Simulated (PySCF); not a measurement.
**C4H6Se: NMR shifts, electronic excitations and K edges in gas and solvents**

Aim: compute the NMR shifts, electronic excitations and K edges of C4H6Se (`C#CC[Se]C`), and see what a dielectric continuum does where one was used.

Programs: PySCF 2.14.0, with density-fitted response routines of our own. Each step states its level of theory. These are calculated values for one molecule, in the gas phase or a continuum, unless marked as measured. Atoms are numbered from 0 throughout.

### Step 1. The starting structure

11 atoms, charge 0, multiplicity 1; geometry from: GFN2-xTB. The atoms were then displaced at random by about 0.01 Å, so the start is not that level's minimum.

Bonds of the start (Å): C0–C1 1.19, C1–C2 1.44, C2–Se3 1.95, Se3–C4 1.96, C0–H5 1.06, C2–H6 1.08, C2–H7 1.11, C4–H8 1.11, C4–H9 1.07, C4–H10 1.10.

### Step 2. Relaxing the molecule at PBE0-D3(BJ)/def2-SVP

Job settings and geometry (Å):

```
{"job": {"xc": "PBE0", "basis": "def2-SVP", "d3": "d3bj", "grid": 1, "shake": 0.01, "kind": "geom"}, "charge": 0, "multiplicity": 1}
C      1.986290     1.086260     0.629190
C      1.450950     0.117000     0.180900
C      0.777120    -1.051660    -0.328180
Se    -0.932260    -1.335860     0.558440
C     -1.807450     0.301230    -0.075620
H      2.439250     1.971620     0.998420
H      0.616790    -0.970520    -1.392760
H      1.397790    -1.941950    -0.115330
H     -1.181300     1.153820     0.245610
H     -1.922090     0.267560    -1.136310
H     -2.786980     0.376670     0.419980
```

The run is started by

```bash
$ OMP_NUM_THREADS=1 python probes_run.py task.json out
```

The driver reads the jobs from task.json and runs them one after another.

Standard output:

```text
step   0  E = -2556.63046432  max force = 0.027819
step   1  E = -2556.63280570  max force = 0.007863
step   2  E = -2556.63316906  max force = 0.001620
step   3  E = -2556.63321896  max force = 0.000551
step   4  E = -2556.63322886  max force = 0.000412
optimisation converged
```

Run time: 25 s. Hardware: 1 thread of Arm Neoverse V2, shared host; peak memory 0.5 GiB.

The steps of the relaxation:

```
step  energy from step 0 (eV)  largest force component (eV/Å)
   0                   0.0000                          1.4305
   1                  -0.0637                          0.4043
   2                  -0.0736                          0.0833
   3                  -0.0750                          0.0283
   4                  -0.0752                          0.0212
```

Distances of close pairs at the start and the end, largest changes first:

```
  bond  before (Å)  after (Å)  change (Å)
 C4–H9       1.067      1.098      +0.031
Se3–C4       1.962      1.938      -0.024
 C2–H6       1.080      1.101      +0.021
C2–Se3       1.946      1.966      +0.019
 C0–C1       1.195      1.212      +0.017
 C0–H5       1.061      1.074      +0.013
 C4–H8       1.106      1.099      -0.007
 C1–C2       1.442      1.447      +0.005
```

The final coordinates are the input of the step that follows.

```
                         at the end point                value
  point group (found at 0.08 Å tolerance)                   C1
rotational constants (GHz, main isotopes)  6.311, 1.947, 1.638
                        dipole moment (D)                 1.12
```

### Step 3. Shielding tensors: PBE0/pcSseg-1 in chloroform

Job settings and geometry (Å):

```
{"job": {"kind": "nmr", "xc": "PBE0", "basis": "pcSseg-1", "solvent": "chloroform", "pop": true}, "charge": 0, "multiplicity": 1}
C      2.042322     0.969600     0.609399
C      1.445281     0.005603     0.181785
C      0.696562    -1.120399    -0.333445
Se    -1.086820    -1.305417     0.472856
C     -1.757172     0.438495    -0.041914
H      2.584728     1.815032     0.989790
H      0.585002    -1.052228    -1.426492
H      1.206409    -2.070397    -0.109694
H     -1.062382     1.217808     0.300962
H     -1.903873     0.505084    -1.128360
H     -2.723095     0.567866     0.464882
```

With the program's defaults for keys left out, this is: GIAO PBE0/pcSseg-1 NMR shielding, non-relativistic, IEF-PCM chloroform.

Standard output:

```text
coarse grid: 42888 points
cycle   1  E = -2556.7265063660  dE = -6.137e-01  |g| = 7.234e-01  |ddm| = 3.282e+00
cycle   2  E = -2556.7315902707  dE = -5.084e-03  |g| = 4.863e-01  |ddm| = 7.157e-01
cycle   3  E = -2556.7582527762  dE = -2.666e-02  |g| = 1.414e-01  |ddm| = 4.137e-01
cycle   4  E = -2556.7617944137  dE = -3.542e-03  |g| = 6.281e-02  |ddm| = 1.504e-01
cycle   5  E = -2556.7627331621  dE = -9.387e-04  |g| = 1.362e-02  |ddm| = 4.603e-02
cycle   6  E = -2556.7627797700  dE = -4.661e-05  |g| = 2.772e-03  |ddm| = 1.407e-02
cycle   7  E = -2556.7627817659  dE = -1.996e-06  |g| = 5.586e-04  |ddm| = 2.863e-03
final grid: 90144 points
cycle   8  E = -2556.7627686363  dE = -3.849e-08  |g| = 6.293e-04  |ddm| = 2.580e-03
cycle   9  E = -2556.7627685980  dE =  3.822e-08  |g| = 7.961e-04  |ddm| = 1.512e-03
cycle  10  E = -2556.7627687269  dE = -1.289e-07  |g| = 1.440e-04  |ddm| = 7.462e-04
cycle  11  E = -2556.7627687320  dE = -5.041e-09  |g| = 2.826e-05  |ddm| = 1.150e-04
cycle  12  E = -2556.7627687321  dE = -1.805e-10  |g| = 5.272e-06  |ddm| = 2.650e-05
converged SCF energy = -2556.7627687321

GIAO shielding tensors (ppm)
atom      isotropic    diamagn.    paramagn.     s11        s22        s33       span
  0 C      106.267     257.256    -150.989     32.197     40.182    246.421    214.224
  1 C       99.988     263.715    -163.727     -6.299      9.623    296.641    302.940
  2 C      165.444     246.093     -80.648    149.023    169.757    177.552     28.529
  3 Se    1621.861    2997.899   -1376.038   1278.031   1460.598   2126.954    848.924
  4 C      172.171     247.582     -75.411    156.246    171.731    188.536     32.289
  5 H       28.784      32.543      -3.759     23.455     23.846     39.052     15.597
  6 H       27.971      27.868       0.103     20.964     27.346     35.604     14.640
  7 H       28.397      26.571       1.826     21.573     26.774     36.845     15.273
  8 H       28.804      29.765      -0.961     22.653     27.943     35.815     13.162
  9 H       29.219      28.794       0.425     23.389     26.205     38.062     14.673
 10 H       29.497      27.908       1.589     23.753     26.036     38.702     14.950
```

It took 14 s on 1 thread of Arm Neoverse V2, shared host; peak memory 0.77 GiB.

The references, computed at this level on geometries of the same kind, shield at (ppm): 1H TMS 31.25, 13C TMS 185.2, 77Se Me2Se 1807. Their shielding less the atom's gives the shift. The references are single molecules in the same continuum. Atoms listed in one row are averaged.

```
      atoms                                     environment  σ (ppm)  δ (ppm)
         C1                                   alkyne carbon    100.0     85.2
         C0                          terminal alkyne carbon    106.3     78.9
         C2                propargylic sp3 CH2 bonded to Se    165.4     19.7
         C4                      methyl carbon bonded to Se    172.2     13.0
     H6, H7  hydrogen on a propargylic sp3 CH2 bonded to Se    28.18     3.06
         H5            hydrogen on a terminal alkyne carbon    28.78     2.46
H8, H9, H10        hydrogen on a methyl carbon bonded to Se    29.17     2.07
        Se3                          selenium bonded to 2 C     1622      185
```

Charges from the same density, by scheme (e):

```
atoms  Mulliken    IAO  Hirshfeld  ESP fit
   C0     -0.37  -0.26      -0.13    -0.60
   C1      0.18  -0.04      -0.05     0.28
   C2     -0.27  -0.39      -0.07    -0.63
  Se3     -0.14   0.15       0.02    -0.05
   C4     -0.36  -0.54      -0.14    -0.62
```

Mayer bond orders: C0–C1 2.53, C1–C2 1.01, C2–Se3 1.04, Se3–C4 1.02.

### Step 4. Shielding tensors: PBE0/pcSseg-1 in dimethylsulfoxide

Same as in step 3 but for these lines:

```diff
@@ -1,2 +1,2 @@
-{"job": {"kind": "nmr", "xc": "PBE0", "basis": "pcSseg-1", "solvent": "chloroform", "pop": true}, "charge": 0, "multiplicity": 1}
+{"job": {"kind": "nmr", "xc": "PBE0", "basis": "pcSseg-1", "solvent": "dimethylsulfoxide", "pop": false}, "charge": 0, "multiplicity": 1}
 C      2.042322     0.969600     0.609399
```

With the program's defaults for keys left out, this is: GIAO PBE0/pcSseg-1 NMR shielding, non-relativistic, IEF-PCM dimethylsulfoxide.

Standard output:

```text
coarse grid: 42888 points
cycle   1  E = -2556.7292870494  dE = -6.163e-01  |g| = 7.225e-01  |ddm| = 3.282e+00
cycle   2  E = -2556.7344626115  dE = -5.176e-03  |g| = 4.849e-01  |ddm| = 6.781e-01
cycle   3  E = -2556.7608669076  dE = -2.640e-02  |g| = 1.385e-01  |ddm| = 4.069e-01
cycle   4  E = -2556.7642304808  dE = -3.364e-03  |g| = 5.950e-02  |ddm| = 1.442e-01
cycle   5  E = -2556.7650715040  dE = -8.410e-04  |g| = 1.255e-02  |ddm| = 4.276e-02
cycle   6  E = -2556.7651103521  dE = -3.885e-05  |g| = 2.657e-03  |ddm| = 1.286e-02
cycle   7  E = -2556.7651121849  dE = -1.833e-06  |g| = 5.245e-04  |ddm| = 2.744e-03
final grid: 90144 points
cycle   8  E = -2556.7650989087  dE = -4.068e-08  |g| = 5.892e-04  |ddm| = 2.516e-03
cycle   9  E = -2556.7650988778  dE =  3.090e-08  |g| = 7.397e-04  |ddm| = 1.381e-03
cycle  10  E = -2556.7650989854  dE = -1.075e-07  |g| = 1.293e-04  |ddm| = 6.745e-04
cycle  11  E = -2556.7650989894  dE = -4.046e-09  |g| = 2.469e-05  |ddm| = 1.019e-04
cycle  12  E = -2556.7650989896  dE = -1.492e-10  |g| = 4.716e-06  |ddm| = 2.404e-05
converged SCF energy = -2556.7650989896

GIAO shielding tensors (ppm)
atom      isotropic    diamagn.    paramagn.     s11        s22        s33       span
  0 C      106.096     256.911    -150.815     31.774     39.675    246.839    215.066
  1 C       99.434     263.838    -164.404     -7.040      8.746    296.598    303.638
  2 C      165.682     246.245     -80.563    149.030    170.079    177.937     28.907
  3 Se    1633.833    2998.117   -1364.284   1298.078   1464.216   2139.205    841.127
  4 C      172.329     247.625     -75.297    156.095    172.009    188.883     32.788
  5 H       28.651      32.464      -3.814     23.280     23.657     39.015     15.736
  6 H       27.892      27.737       0.155     20.881     27.224     35.572     14.691
  7 H       28.322      26.443       1.879     21.455     26.674     36.838     15.384
  8 H       28.824      29.766      -0.942     22.646     27.967     35.858     13.212
  9 H       29.144      28.703       0.442     23.307     26.107     38.019     14.712
 10 H       29.428      27.821       1.608     23.641     25.943     38.702     15.061
```

Wall time 12 s (1 thread of Arm Neoverse V2, shared host); peak memory 0.77 GiB.

Key values: δ C1 86.0, C0 79.4, C2 19.8, C4 13.2, H6 3.13, H5 2.59 ppm (means over like atoms).

### Step 5. Excited states and response: PBE0/def2-SVPD

Same as in step 4 but for these lines:

```diff
@@ -1,2 +1,2 @@
-{"job": {"kind": "nmr", "xc": "PBE0", "basis": "pcSseg-1", "solvent": "dimethylsulfoxide", "pop": false}, "charge": 0, "multiplicity": 1}
+{"job": {"kind": "uv", "xc": "PBE0", "basis": "def2-SVPD", "dynamic": true, "nstates": 6, "ntriplets": 0}, "charge": 0, "multiplicity": 1}
 C      2.042322     0.969600     0.609399
```

With the program's defaults for keys left out, this is: TDDFT PBE0/def2-SVPD, vertical, gas phase, core orbitals frozen in the response.

Standard output:

```text
coarse grid: 42888 points
cycle   1  E = -2556.6072966672  dE = -5.280e-01  |g| = 3.232e-01  |ddm| = 6.749e+00
cycle   2  E = -2556.6117243480  dE = -4.428e-03  |g| = 2.910e-01  |ddm| = 1.510e+00
cycle   3  E = -2556.6327249045  dE = -2.100e-02  |g| = 7.596e-02  |ddm| = 5.729e-01
cycle   4  E = -2556.6339853856  dE = -1.260e-03  |g| = 4.058e-02  |ddm| = 1.324e-01
cycle   5  E = -2556.6343831070  dE = -3.977e-04  |g| = 1.049e-02  |ddm| = 6.211e-02
cycle   6  E = -2556.6344120259  dE = -2.892e-05  |g| = 3.038e-03  |ddm| = 2.294e-02
cycle   7  E = -2556.6344142397  dE = -2.214e-06  |g| = 3.882e-04  |ddm| = 6.175e-03
final grid: 90144 points
cycle   8  E = -2556.6343986430  dE = -7.895e-08  |g| = 3.916e-04  |ddm| = 7.962e-03
cycle   9  E = -2556.6343986361  dE =  6.879e-09  |g| = 4.333e-04  |ddm| = 1.858e-03
cycle  10  E = -2556.6343986922  dE = -5.608e-08  |g| = 4.162e-05  |ddm| = 8.565e-04
cycle  11  E = -2556.6343986925  dE = -3.815e-10  |g| = 1.033e-05  |ddm| = 1.038e-04
converged SCF energy = -2556.6343986925

Static polarisability (au): isotropic 76.418, principal 60.958 73.300 94.998

Singlet excitations
state   eV       nm        f      main configurations
  1   4.4865    276.3   0.00282   H->L 0.96
  2   5.3031    233.8   0.02170   H->L+1 0.93
  3   5.7013    217.5   0.02187   H->L+2 0.95
  4   6.0486    205.0   0.00424   H-2->L 0.62, H-1->L 0.10
  5   6.1370    202.0   0.00489   H->L+3 0.89
  6   6.3344    195.7   0.03577   H->L+4 0.83
```

Run time: 24 s. Hardware: 1 thread of Arm Neoverse V2, shared host; peak memory 0.75 GiB.

Frontier orbitals and where they lie:

```
orbital     eV                       atoms
 HOMO−3  -9.29   Se3 49 %, C4 22 %, C2 9 %
 HOMO−2  -7.99    C0 42 %, C1 39 %, C2 8 %
 HOMO−1  -7.79  C0 35 %, C1 32 %, Se3 16 %
   HOMO  -6.27   Se3 73 %, C4 10 %, C2 8 %
   LUMO  -0.29  Se3 50 %, C2 14 %, C0 12 %
 LUMO+1   0.27    Se3 53 %, C4 8 %, C1 8 %
 LUMO+2   0.55  Se3 30 %, H6 13 %, C1 12 %
```

With each of the 6 states as a Gaussian band of 0.4 eV half-width at 1/e, the curve within the window shown has maxima at 219 nm (ε 1,500), 199 nm (ε 1,800) L/(mol cm). Beyond the last state computed it falls off for lack of states. The curve at chosen wavelengths:

(nm, ε (L/mol/cm)): (187, 891), (192, 1495), (198, 1836), (203, 1750), (208, 1576), (213, 1484), (219, 1471), (224, 1454), (229, 1374), (235, 1175), (240, 943), (245, 697), (250, 481), (256, 297), (261, 209), (266, 163), (271, 141), (277, 127), (282, 114), (287, 99), (293, 77), (298, 59), (303, 44), (308, 31), (314, 19), (319, 12)

Leading natural transition orbitals of singlet state 6: the hole lies on Se3 80 %; the particle on Se3 27 %; H10 16 %; C1 12 %.

Leading natural transition orbitals of singlet state 1: the hole lies on Se3 82 %; the particle on Se3 45 %; C2 12 %; H10 9 %.

Ground-state properties from the same run:

```
           property  computed
  dipole moment (D)      1.19
polarisability (Å³)     11.32
 HOMO–LUMO gap (eV)      5.97
      −ε(HOMO) (eV)      6.27
C6 with itself (au)      2106
```

Orbitals, density, ELF and potential are computed afterwards from the orbital file.

Frontier orbitals at PBE0/def2-SVPD, with the share of their density that lies nearest to each atom:

```
orbital  energy (eV)                                     lies on
   HOMO        -6.27                                    Se3 81 %
   LUMO        -0.29  Se3 40 %; C0, C2 about 11 % each; H10 10 %
```

ELF in a plane through or near 6 of the atoms.

Ten even steps from ' ' (0.00) to '@' (1.00):
```
                                                        
                                                        
                                                        
            ----::                                      
        --%%@@@@%%::            ....                    
        ##@@@@@@@@**==--      %%@@@@--                  
        **@@@@@@@@##**++..  --@@@@@@**::==**==..        
        ::**%%++--::####--  --@@@@@@##**%%@@%%++        
        ::==**++--**%%%%++    **%%**==++@@@@%%++        
        ::==**%%%%------++    ::**==::==####++::        
        ..--++####::::**##--..::**##**==--..            
          ..--++****@@@@******====++++::..              
                  --**::##==##++**####++--              
                ..**@@%%++++++++##%%%%##++::            
                ==@@@@@@##--..--##%%%%%%##::            
                --%%@@%%==    ..++####**==              
                  --++==..      ::----..                
                                                        
                                                        
                                                        
```
The map spans 10.6 Å across and 9.3 Å up, centred on the molecule. Atoms in the plane (x, y in Å): C0 (-2.1, 1.0), C1 (-1.5, 0.0), C2 (-0.6, -1.2), C4 (1.8, 0.5), H5 (-2.7, 1.9), H8 (1.0, 1.3).

On the surface of density 0.002 e/bohr³ the electrostatic potential runs from -1.03 V near Se3 to 1.45 V near H5.

[end of part 1 of 2]
